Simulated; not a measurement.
# Alloy of GaAs and GaN (8 of 32 As sites exchanged), 64 atoms

Aim: relax the alloy cell and compare the gap by PBEsol and r²SCAN.

All numbers are computed with an electronic-structure code (PAW, plane waves).

## 1. The starting cell

64 atoms (32 Ga, 8 N, 24 As); a = 10.739 Å, b = 10.739 Å, c = 10.739 Å, α = 90.00°, β = 90.00°, γ = 90.00°. All atoms were shaken off their sites by about 0.02 Å along each axis.

The runs, in order: (2) PBEsol cell relaxation at the single k point (¼, ¼, ¼), on 1 × NVIDIA H100 80GB HBM3 with 4 threads of AMD EPYC 7R13; (3) r²SCAN single point at the single k point (¼, ¼, ¼), on 1 × NVIDIA H100 80GB HBM3 with 4 threads of AMD EPYC 7R13.

## 2. Relaxing cell and atoms with PBEsol

The input, in.yaml:

```yaml
crystal:
  lattice:
    - [10.739060, 0.000000, 0.000000]
    - [0.000000, 10.739060, 0.000000]
    - [0.000000, 0.000000, 10.739060]
  atoms:
    - { symbol: Ga, position: [0.999262, 0.999229, 0.001728] }
    - { symbol: Ga, position: [0.001968, 0.999039, 0.497742] }
    - { symbol: Ga, position: [0.001258, 0.501123, 0.001858] }
    - { symbol: Ga, position: [0.999824, 0.499628, 0.498092] }
    - { symbol: Ga, position: [0.496660, 0.000270, 0.000020] }
    - { symbol: Ga, position: [0.501177, 0.002210, 0.501303] }
    - { symbol: Ga, position: [0.502260, 0.498893, 0.000337] }
    - { symbol: Ga, position: [0.504319, 0.499622, 0.501460] }
    - { symbol: Ga, position: [0.248192, 0.252730, 0.999013] }
    - { symbol: Ga, position: [0.249748, 0.251457, 0.502338] }
    - { symbol: Ga, position: [0.253305, 0.753349, 0.000260] }
    - { symbol: Ga, position: [0.250942, 0.752322, 0.497135] }
    - { symbol: Ga, position: [0.746716, 0.246492, 0.000506] }
    - { symbol: Ga, position: [0.748123, 0.250451, 0.498258] }
    - { symbol: Ga, position: [0.751496, 0.750657, 0.999649] }
    - { symbol: Ga, position: [0.749048, 0.746852, 0.501320] }
    - { symbol: Ga, position: [0.251741, 0.000371, 0.251569] }
    - { symbol: Ga, position: [0.247971, 0.002106, 0.753828] }
    - { symbol: Ga, position: [0.246757, 0.500596, 0.246554] }
    - { symbol: Ga, position: [0.250298, 0.497092, 0.750547] }
    - { symbol: Ga, position: [0.751342, 0.002093, 0.246802] }
    - { symbol: Ga, position: [0.753374, 0.999855, 0.748969] }
    - { symbol: Ga, position: [0.748333, 0.499790, 0.249798] }
    - { symbol: Ga, position: [0.750799, 0.499177, 0.749764] }
    - { symbol: Ga, position: [0.000547, 0.250719, 0.249540] }
    - { symbol: Ga, position: [0.998034, 0.250034, 0.748074] }
    - { symbol: Ga, position: [0.999566, 0.751466, 0.247255] }
    - { symbol: Ga, position: [0.997521, 0.750483, 0.748514] }
    - { symbol: Ga, position: [0.499319, 0.249672, 0.250096] }
    - { symbol: Ga, position: [0.497540, 0.251818, 0.750510] }
    - { symbol: Ga, position: [0.501891, 0.749302, 0.249875] }
    - { symbol: Ga, position: [0.502510, 0.753063, 0.752844] }
    - { symbol: N, position: [0.124186, 0.124598, 0.125668] }
    - { symbol: N, position: [0.627372, 0.124109, 0.127921] }
    - { symbol: N, position: [0.374133, 0.376327, 0.622029] }
    - { symbol: N, position: [0.374221, 0.623171, 0.875801] }
    - { symbol: N, position: [0.871446, 0.124887, 0.377900] }
    - { symbol: N, position: [0.877137, 0.124112, 0.876443] }
    - { symbol: N, position: [0.123601, 0.376135, 0.373543] }
    - { symbol: N, position: [0.123653, 0.376185, 0.877656] }
    - { symbol: As, position: [0.127571, 0.125141, 0.622591] }
    - { symbol: As, position: [0.122871, 0.622862, 0.123429] }
    - { symbol: As, position: [0.127458, 0.627457, 0.624696] }
    - { symbol: As, position: [0.621921, 0.124886, 0.625298] }
    - { symbol: As, position: [0.626814, 0.627366, 0.126481] }
    - { symbol: As, position: [0.627322, 0.624883, 0.623933] }
    - { symbol: As, position: [0.375860, 0.372957, 0.124471] }
    - { symbol: As, position: [0.375183, 0.876555, 0.121881] }
    - { symbol: As, position: [0.377789, 0.872068, 0.627797] }
    - { symbol: As, position: [0.874274, 0.373711, 0.125079] }
    - { symbol: As, position: [0.875619, 0.373567, 0.626912] }
    - { symbol: As, position: [0.870631, 0.875046, 0.125786] }
    - { symbol: As, position: [0.877864, 0.876091, 0.624548] }
    - { symbol: As, position: [0.374906, 0.127389, 0.375242] }
    - { symbol: As, position: [0.375589, 0.122754, 0.875093] }
    - { symbol: As, position: [0.374049, 0.623663, 0.376083] }
    - { symbol: As, position: [0.872731, 0.625515, 0.373182] }
    - { symbol: As, position: [0.874980, 0.622150, 0.873222] }
    - { symbol: As, position: [0.125136, 0.876251, 0.376209] }
    - { symbol: As, position: [0.126234, 0.876161, 0.873701] }
    - { symbol: As, position: [0.627756, 0.377703, 0.371328] }
    - { symbol: As, position: [0.625657, 0.375822, 0.874642] }
    - { symbol: As, position: [0.622129, 0.875946, 0.375758] }
    - { symbol: As, position: [0.624223, 0.869091, 0.876276] }
  symmetry: { detect: false }
kpoints:
  mp_grid: { grid: [1, 1, 1], shift: [0.25, 0.25, 0.25] }
hamiltonian:
  xc: pbesol
scf:
  occupations: { method: fermi_dirac, width: 0.01 }
relax:
  f_tol: 0.03
  max_steps: 80
  escape_saddle: false
  adjacent_minimum: "off"
  cell: { fix: [shape] }
output:
  forces: true
  eigenvalues: true
  populations: true
```

The run is started by

```sh
> dft run in.yaml --threads 4 --pin off --max-ram 61750MiB --runs-dir r --events-out ev --progress --plain --backend cuda --devices 0, --max-vram 37GiB
```

Log:

```text
Pseudopotentials: kind: paw
Functional definition: PBEsol
  exchange = pbesol_x
  correlation = pbesol_c
Crystal: 64 atoms, lattice volume = 1238.508 Å³
Basis set: ecut = 420 eV, 24207 PW (Γ), exchange–correlation on 144×144×144 points (8 copies of the dense FFT grid, shifted against one another)
Bands: 490, of which v1, the nominal top of the filled ones, is band 408 counted from 1 (407 counted from 0)
Symmetry: 1 space group operations
k-points: 1
Non-local potential: Ga, projectors of the file, l = 0: 2, l = 1: 2, l = 2: 3, l = 3: 1
Non-local potential: N, projectors of the file, l = 0: 2, l = 1: 2, l = 2: 1
Non-local potential: As, projectors of the file, l = 0: 2, l = 1: 2, l = 2: 3, l = 3: 1
PAW form: soft (Blöchl's): semilocal exchange-correlation on the pseudo side does not see the compensation charge
PAW frozen core: Ga, regenerated for the run's functional, and the local potential with it (the file was generated under x = pbe(κ = 0.804, μ = 0.2195149727645171), c = pbe(β = 0.06672455060314922))
PAW frozen core: N, regenerated for the run's functional, and the local potential with it (the file was generated under x = pbe(κ = 0.804, μ = 0.2195149727645171), c = pbe(β = 0.06672455060314922))
PAW frozen core: As, regenerated for the run's functional, and the local potential with it (the file was generated under x = pbe(κ = 0.804, μ = 0.2195149727645171), c = pbe(β = 0.06672455060314922))
PAW one-centre angular grid: Ga, 590 points (default); XC on 64 Gauss nodes
PAW one-centre angular grid: N, 110 points (default); XC on 64 Gauss nodes
PAW one-centre angular grid: As, 590 points (default); XC on 64 Gauss nodes
Initial density: superposition of atomic densities (neutral atoms: chi_scale 0, normalization atom), corrected by the library's trained network
Initial wavefunctions: pseudopotential atomic-orbital guess
Functional: x = pbesol(κ = 0.804, μ = 0.12345679012345678), c = pbesol(β = 0.046)
SCF iter   1: F=—  HF=-238321.311286 eV  |F-HF|=—  |Δ(HF+E_count)|=         —  Δρ=8.30e-3  dr2=9.85e-1  ethr=1.77e-3  ⟨swp⟩=6.0  Hψ=1939  notcnv=0  defer=3
preconditioner: auto → Resta (q_TF=auto, 2.545 Å⁻¹)  ε∞=4.0  [insulator: Δε(μ)=1.412 eV  Ē_g=14.647 eV  σ=0.010 eV  W_gap=1.00  n_scr=340 (ndim 8)  ℏωp=25.3 eV  f_vac=0.056  D(μ)=0.00/eV (n_scr^D=0)  ε∞_Penn≈4.0]
SCF iter   2: F=—  HF=-238321.168712 eV  |F-HF|=—  |Δ(HF+E_count)|=   1.43e-1  Δρ=4.56e-3  dr2=3.50e-1  ethr=1.21e-4  ⟨swp⟩=2.0  Hψ=695  notcnv=0  defer=77
SCF iter   3: F=—  HF=-238321.123229 eV  |F-HF|=—  |Δ(HF+E_count)|=   4.55e-2  Δρ=1.78e-3  dr2=3.78e-2  ethr=4.30e-5  ⟨swp⟩=2.0  Hψ=543  notcnv=0  defer=77
SCF iter   4: F=—  HF=-238321.120979 eV  |F-HF|=—  |Δ(HF+E_count)|=   2.25e-3  Δρ=5.04e-4  dr2=4.05e-3  ethr=4.63e-6  ⟨swp⟩=2.0  Hψ=546  notcnv=0  defer=77
SCF iter   5: F=—  HF=-238321.117954 eV  |F-HF|=—  |Δ(HF+E_count)|=   3.02e-3  Δρ=2.23e-4  dr2=6.47e-4  ethr=4.97e-7  ⟨swp⟩=2.0  Hψ=706  notcnv=0  defer=77
SCF iter   6: F=—  HF=-238321.118213 eV  |F-HF|=—  |Δ(HF+E_count)|=   2.60e-4  Δρ=1.42e-4  dr2=3.47e-4  ethr=7.93e-8  ⟨swp⟩=2.0  Hψ=701  notcnv=0  defer=77
SCF iter   7: F=—  HF=-238321.118255 eV  |F-HF|=—  |Δ(HF+E_count)|=   4.15e-5  Δρ=5.69e-5  dr2=5.32e-5  ethr=4.26e-8  ⟨swp⟩=2.0  Hψ=539  notcnv=0  defer=77
SCF iter   8: F=—  HF=-238321.121010 eV  |F-HF|=—  |Δ(HF+E_count)|=   2.76e-3  Δρ=1.72e-5  dr2=2.78e-6  ethr=6.53e-9  ⟨swp⟩=2.0  Hψ=639  notcnv=0  defer=77
SCF iter   9: F=—  HF=-238321.121014 eV  |F-HF|=—  |Δ(HF+E_count)|=   3.09e-6  Δρ=9.60e-6  dr2=1.63e-6  ethr=3.41e-10  ⟨swp⟩=2.0  Hψ=808  notcnv=0  defer=77
SCF iter  10: F=—  HF=-238321.121014 eV  |F-HF|=—  |Δ(HF+E_count)|=   1.68e-8  Δρ=4.60e-6  dr2=3.40e-7  ethr=2.00e-10  ⟨swp⟩=2.0  Hψ=551  notcnv=0  defer=77
SCF iter  11: F=-238321.121014 eV  HF=-238321.121014 eV  |F-HF|=1.09e-8  |Δ(HF+E_count)|=   2.63e-8  Δρ=1.38e-6  dr2=2.25e-8  ethr=1.23e-11  ⟨swp⟩=10.0  Hψ=2257  notcnv=0
SCF 1 converged in 11 iterations: F = -238321.121014 eV  dr2 = 2.25e-8
relax step   1: F+E_penalty+E_count = -238321.12101359 eV  Δ(F+E_penalty+E_count) = +0.000e0 eV  max|allowed force component| = 3.840e0 eV/Å  Δτ_max = 0.0000 Å  P = +4.101 GPa  Ω = 1238.508 Å³  fix = [alpha, beta, gamma, b/a, c/a]  reactions: b/a -0.128, c/a +0.069 GPa; alpha +0.801, beta +0.509, gamma +0.510 GPa/rad  (11 SCF iters, dr2 threshold 1.00e-7 eV, accepted)
[... 13 lines left out ...]
relax step   2: F+E_penalty+E_count = -238331.46398001 eV  Δ(F+E_penalty+E_count) = -1.034e1 eV  max|allowed force component| = 2.080e0 eV/Å  Δτ_max = 0.1949 Å  P = +0.571 GPa  Ω = 1248.920 Å³  energy of the carried Pulay correction = -6.180e-3 eV  fix = [alpha, beta, gamma, b/a, c/a]  reactions: b/a +0.133, c/a -0.142 GPa; alpha +0.720, beta +0.723, gamma +0.589 GPa/rad  (9 SCF iters, dr2 thresho [...]
[... 3 lines left out ...]
relax step   3: F+E_penalty+E_count = -238336.28540254 eV  Δ(F+E_penalty+E_count) = -4.821e0 eV  max|allowed force component| = 8.597e-1 eV/Å  Δτ_max = 0.2000 Å  P = -1.207 GPa  Ω = 1254.822 Å³  energy of the carried Pulay correction = -9.660e-3 eV  fix = [alpha, beta, gamma, b/a, c/a]  reactions: b/a +0.141, c/a -0.181 GPa; alpha +0.735, beta +0.825, gamma +0.704 GPa/rad  (9 SCF iters, dr2 thresh [...]
[... 3 lines left out ...]
relax step   4: F+E_penalty+E_count = -238337.36743126 eV  Δ(F+E_penalty+E_count) = -1.082e0 eV  max|allowed force component| = 4.177e-1 eV/Å  Δτ_max = 0.2000 Å  P = +0.296 GPa  Ω = 1224.748 Å³  energy of the carried Pulay correction = +8.247e-3 eV  fix = [alpha, beta, gamma, b/a, c/a]  reactions: b/a +0.032, c/a -0.166 GPa; alpha +0.836, beta +0.846, gamma +0.884 GPa/rad  (8 SCF iters, dr2 thresh [...]
[... 3 lines left out ...]
relax step   5: F+E_penalty+E_count = -238337.48810795 eV  Δ(F+E_penalty+E_count) = -1.207e-1 eV  max|allowed force component| = 7.467e-2 eV/Å  Δτ_max = 0.0866 Å  P = -0.062 GPa  Ω = 1231.953 Å³  energy of the carried Pulay correction = +3.917e-3 eV  fix = [alpha, beta, gamma, b/a, c/a]  reactions: b/a +0.060, c/a -0.179 GPa; alpha +0.821, beta +0.899, gamma +0.892 GPa/rad  (6 SCF iters, dr2 thres [...]
[... 10 lines left out ...]
relax step   6: F+E_penalty+E_count = -238337.49755567 eV  Δ(F+E_penalty+E_count) = -9.448e-3 eV  max|allowed force component| = 2.763e-2 eV/Å  Δτ_max = 0.0200 Å  P = -0.003 GPa  Ω = 1230.970 Å³  energy of the carried Pulay correction = +4.507e-3 eV  fix = [alpha, beta, gamma, b/a, c/a]  reactions: b/a +0.055, c/a -0.175 GPa; alpha +0.830, beta +0.893, gamma +0.883 GPa/rad  (6 SCF iters, dr2 thres [...]
[... 11 lines left out ...]
relax step   7: F+E_penalty+E_count = -238337.49334637 eV  Δ(F+E_penalty+E_count) = +4.209e-3 eV  max|allowed force component| = 2.757e-2 eV/Å  Δτ_max = 0.0000 Å  P = -0.002 GPa  Ω = 1230.970 Å³  fix = [alpha, beta, gamma, b/a, c/a]  reactions: b/a +0.056, c/a -0.175 GPa; alpha +0.829, beta +0.892, gamma +0.883 GPa/rad  stress off target by 1.55e-3 GPa on what of the cell is left free  SCF on the [...]
SCF converged after 7 iterations
Free energy (F): -238337.493346 eV
Harris-Foulkes:  -238337.493346 eV  (|F-HF|=5.82e-11)
Internal energy: -238337.493346 eV  (E = F + TS)
E sigma→0 (E₀):  -238337.493346 eV
Fermi energy:    9.197224 eV
--- Per-component energies (eV) ---
  E_band       = -7396.223011
  E_kinetic    = 7221.821607
  E_local      = -107413.583859  (includes V_loc(G=0)·N_el)
  E_nonlocal   = -2015.757339
  E_hartree    = 53499.245225
  E_xc         = -4553.952922
  E_vxc        = -4367.039477  (∫ρ·V_xc dr)
  E_paw        = -106425.603847  (= ΣΔE_a)
  E_vpaw       = -7820.149624  (= ΣTr[D̂ρ^β])
  E_aug_tail   = -0.003061  (compensation charges beyond the density's cutoff)
  E_ewald      = -78700.693521
  E_core_change = 51.034369  (= ΣΔE_core)
  E_smearing   = -0.000000  (= −TS)
  E_closure    = 0.000000  (closes the sum)
  Σ components = -238337.493346   (vs F -238337.493346, Δ=0.00e0)
--- Forces (eV/Å), atoms counted from 1 ---
  atom   1  Ga    -0.00571366     0.00271342     0.00798853
  atom   2  Ga    -0.00252438    -0.00236285    -0.01007758
  atom   3  Ga     0.01168594     0.00091682     0.00013129
  atom   4  Ga    -0.00772807    -0.00927360    -0.00066066
  atom   5  Ga    -0.00222077    -0.00413587     0.00455960
  atom   6  Ga    -0.00243032     0.00194090     0.00284076
  atom   7  Ga     0.00857126    -0.00001710    -0.00802552
  atom   8  Ga     0.00159183     0.00658364     0.00829218
  atom   9  Ga    -0.01368245     0.00354809    -0.00429330
  atom  10  Ga     0.00038306     0.00494844     0.00804587
  atom  11  Ga     0.00302358    -0.00607600     0.00221969
  atom  12  Ga    -0.00132331     0.00072779     0.00412038
  atom  13  Ga     0.01333369    -0.00137209    -0.01273255
  atom  14  Ga    -0.00115196    -0.00237532    -0.00203456
  atom  15  Ga    -0.00122576    -0.00613464     0.00476034
  atom  16  Ga     0.00372054     0.00014090    -0.00608464
  atom  17  Ga    -0.01070015     0.00018374     0.00833608
  atom  18  Ga     0.00285133    -0.00261153    -0.00157604
  atom  19  Ga    -0.00215223    -0.00473132    -0.00880421
  atom  20  Ga    -0.00679967     0.02523818    -0.02757140
  atom  21  Ga    -0.00022365    -0.00029537    -0.00317105
  atom  22  Ga    -0.00018700     0.00458177     0.00224091
  atom  23  Ga     0.00317083     0.00295916    -0.00385251
  atom  24  Ga    -0.00270048    -0.00165029     0.00730621
  atom  25  Ga    -0.01479490     0.00774128    -0.02080324
  atom  26  Ga     0.00679053    -0.00485595     0.00208272
  atom  27  Ga    -0.00316397    -0.00443754     0.01398295
  atom  28  Ga     0.00451692     0.00686666    -0.00956927
  atom  29  Ga     0.00252814     0.00488929    -0.01088985
  atom  30  Ga     0.00164934    -0.00070651    -0.00128931
  atom  31  Ga     0.00866009    -0.00546516    -0.00643952
  atom  32  Ga    -0.00751629    -0.00349097     0.00481927
  atom  33  N      0.01935849     0.00061369    -0.00826294
  atom  34  N      0.00773546    -0.00173999     0.01514793
  atom  35  N      0.00674074    -0.02519404    -0.00299996
  atom  36  N      0.00546396     0.01049735     0.00213633
  atom  37  N     -0.00331438    -0.00727178     0.02012988
  atom  38  N      0.00057862    -0.00327148    -0.00350941
  atom  39  N      0.00921818     0.00569731     0.00736166
  atom  40  N     -0.01070714    -0.00935470     0.01748281
  atom  41  As     0.00083367     0.00820975    -0.00200426
  atom  42  As     0.00131740    -0.00252558    -0.00200640
  atom  43  As    -0.00259742     0.00039608     0.00103882
  atom  44  As    -0.00002720     0.00659060     0.00743744
  atom  45  As    -0.00225417     0.00353768    -0.00370709
  atom  46  As    -0.00028678    -0.00551452    -0.00168425
  atom  47  As     0.00370238    -0.01506933    -0.00016517
  atom  48  As     0.00268174     0.00807997    -0.01024158
  atom  49  As    -0.00607818    -0.00040456     0.00508590
  atom  50  As    -0.00023435    -0.00485169     0.00790167
  atom  51  As     0.00222016    -0.00212281    -0.00753672
  atom  52  As    -0.00039150     0.00832217     0.00136682
  atom  53  As     0.00396185     0.00494575    -0.00013075
  atom  54  As    -0.00643135    -0.01036854     0.00955726
  atom  55  As    -0.00490734     0.01043861    -0.00684425
  atom  56  As     0.00083250     0.01224880     0.00781605
  atom  57  As     0.00769027     0.00841744    -0.00365402
  atom  58  As    -0.00551482    -0.01161341     0.00525644
  atom  59  As    -0.00706332     0.00903364    -0.00398032
  atom  60  As     0.00554069    -0.00537376     0.00350762
  atom  61  As     0.00035359    -0.00297517    -0.00238909
  atom  62  As    -0.01214838     0.00417802    -0.00116866
  atom  63  As     0.00243310    -0.00676845     0.00133817
  atom  64  As    -0.00494521    -0.00077464     0.00386822
  max |Σ_I F_I| component: 6.39e-7 eV/Å
--- Stress (GPa, compression-positive) ---
        0.117676      -0.883256      -0.892412
       -0.883256       0.054378      -0.829482
       -0.892412      -0.829482      -0.176703
  P = ⅓ Tr σ = -0.0015 GPa (-0.015 kbar)
--- Band table (eV) ---
  k-point 0: bands = [... 396 lower levels ..., "7.5886", "7.6399", "7.6983", "7.8118", "7.8845", "7.9020", "8.0363", "8.0792", "8.2721", "8.4564", "8.5861", "8.7081", "9.6863", "9.7646", "10.1763", "10.2587", "10.3919", "10.4750", "10.4967", "10.6221", "10.7140", "10.8744", "10.9739", "11.0470", ... 70 higher levels ...]
--- Relaxed structure (6 steps of the walk, 6 accepted, 1 SCFs on fresh bases) ---
  F+E_penalty+E_count = -238337.49334637 eV   max|allowed force component| = 2.757e-2 eV/Å   (the final SCF, on the basis selected at the relaxed cell)
  cell:  # Å, volume = 1230.9697 Å³
    - [10.717227670480252, 1.1030812315922678e-142, 2.6632892097350282e-142]
    - [1.1030812315922678e-142, 10.717227670480252, 3.105797179067301e-112]
    - [2.6632892097350282e-142, 3.105797179067301e-112, 10.717227670480252]
  atoms:
    - { symbol: Ga, position: [1.0021004751737377, 1.0389884450274354, 0.0062649374073898995] }
    - { symbol: Ga, position: [-0.01877279025020649, 1.0256394021643123, 0.4753231715915206] }
[... 62 atoms left out; the next input holds them all, rounded ...]
--- Löwdin populations: 64 sites ---
  site symbol       q [e]
     0     Ga     12.6071
     1     Ga     12.7750
     2     Ga     12.7867
     3     Ga     12.7734
     4     Ga     12.7867
     5     Ga     12.9802
     6     Ga     12.7913
     7     Ga     12.7713
     8     Ga     12.6285
     9     Ga     12.6201
    10     Ga     12.7647
    11     Ga     12.9803
    12     Ga     12.5984
    13     Ga     12.7915
    14     Ga     12.9729
    15     Ga     12.9512
    16     Ga     12.7727
    17     Ga     12.9915
    18     Ga     12.7888
    19     Ga     12.4369
    20     Ga     12.5968
    21     Ga     12.7672
    22     Ga     12.9718
    23     Ga     12.9931
    24     Ga     12.4495
    25     Ga     12.6182
    26     Ga     12.9710
    27     Ga     12.9682
    28     Ga     12.7812
    29     Ga     12.7822
    30     Ga     12.9647
    31     Ga     12.7468
    32      N      5.6422
    33      N      5.6456
    34      N      5.6435
    35      N      5.6406
    36      N      5.6442
    37      N      5.6364
    38      N      5.6422
    39      N      5.6349
    40     As     15.0287
    41     As     15.0116
    42     As     15.0242
    43     As     15.0139
    44     As     15.0023
    45     As     14.9993
    46     As     15.0256
    47     As     15.0114
    48     As     14.9940
    49     As     15.0298
    50     As     15.0278
    51     As     15.0260
    52     As     14.9998
    53     As     15.0235
    54     As     15.0276
    55     As     15.0163
    56     As     14.9914
    57     As     14.9993
    58     As     15.0036
    59     As     15.0317
    60     As     15.0110
    61     As     15.0326
    62     As     15.0130
    63     As     15.0405
  spilling = 0.001600 (of n_electrons = 816.000000)
```

It took 30 s on 1 × NVIDIA H100 80GB HBM3 with 4 threads of AMD EPYC 7R13, shared host; peak host memory 1.5 GiB.

Step by step (solves on a freshly chosen basis count as rows, and their energies jump a little):

| accepted step | energy change (eV) | largest force component (eV/Å) | SCF cycles | pressure (GPa) |
| --- | --- | --- | --- | --- |
| 1 | 0.000 | 3.840 | 11 | 4.10 |
| 2 | -10.343 | 2.080 | 9 | 0.57 |
| 3 | -15.164 | 0.860 | 9 | -1.21 |
| 4 | -16.246 | 0.418 | 8 | 0.30 |
| 5 | -16.367 | 0.075 | 6 | -0.06 |
| 6 | -16.377 | 0.028 | 6 | 0.00 |
| 7 | -16.372 | 0.028 | 7 | 0.00 |

Largest shifts, less the median shift:

| atom | shift (Å) | dx | dy | dz |
| --- | --- | --- | --- | --- |
| Ga17 | 0.549 | -0.283 | 0.306 | -0.357 |
| Ga22 | 0.497 | 0.219 | 0.349 | 0.278 |
| Ga19 | 0.474 | -0.175 | -0.366 | 0.246 |
| Ga8 | 0.472 | -0.339 | -0.251 | 0.213 |
| Ga32 | 0.467 | -0.269 | -0.325 | 0.201 |
| Ga2 | 0.445 | -0.233 | 0.283 | -0.253 |
| Ga5 | 0.443 | 0.321 | 0.229 | 0.201 |
| Ga29 | 0.441 | 0.259 | -0.196 | -0.298 |

|  | before | after | change |
| --- | --- | --- | --- |
| a (Å) | 10.739 | 10.717 | -0.20 % |
| b (Å) | 10.739 | 10.717 | -0.20 % |
| c (Å) | 10.739 | 10.717 | -0.20 % |
| volume (Å³/atom) | 19.352 | 19.234 | -0.61 % |

Bond lengths by pair after relaxation (within a distance cut, which drops stretched bonds):

| pair | count | mean (Å) | spread (Å) | least | most |
| --- | --- | --- | --- | --- | --- |
| As–Ga | 96 | 2.429 | 0.042 | 2.343 | 2.568 |
| Ga–N | 32 | 2.048 | 0.054 | 1.978 | 2.235 |

Spacing of the frontier levels at the single k point (¼, ¼, ¼): 0.98 eV (8.708 to 9.686 eV).

[end of part 1 of 2]
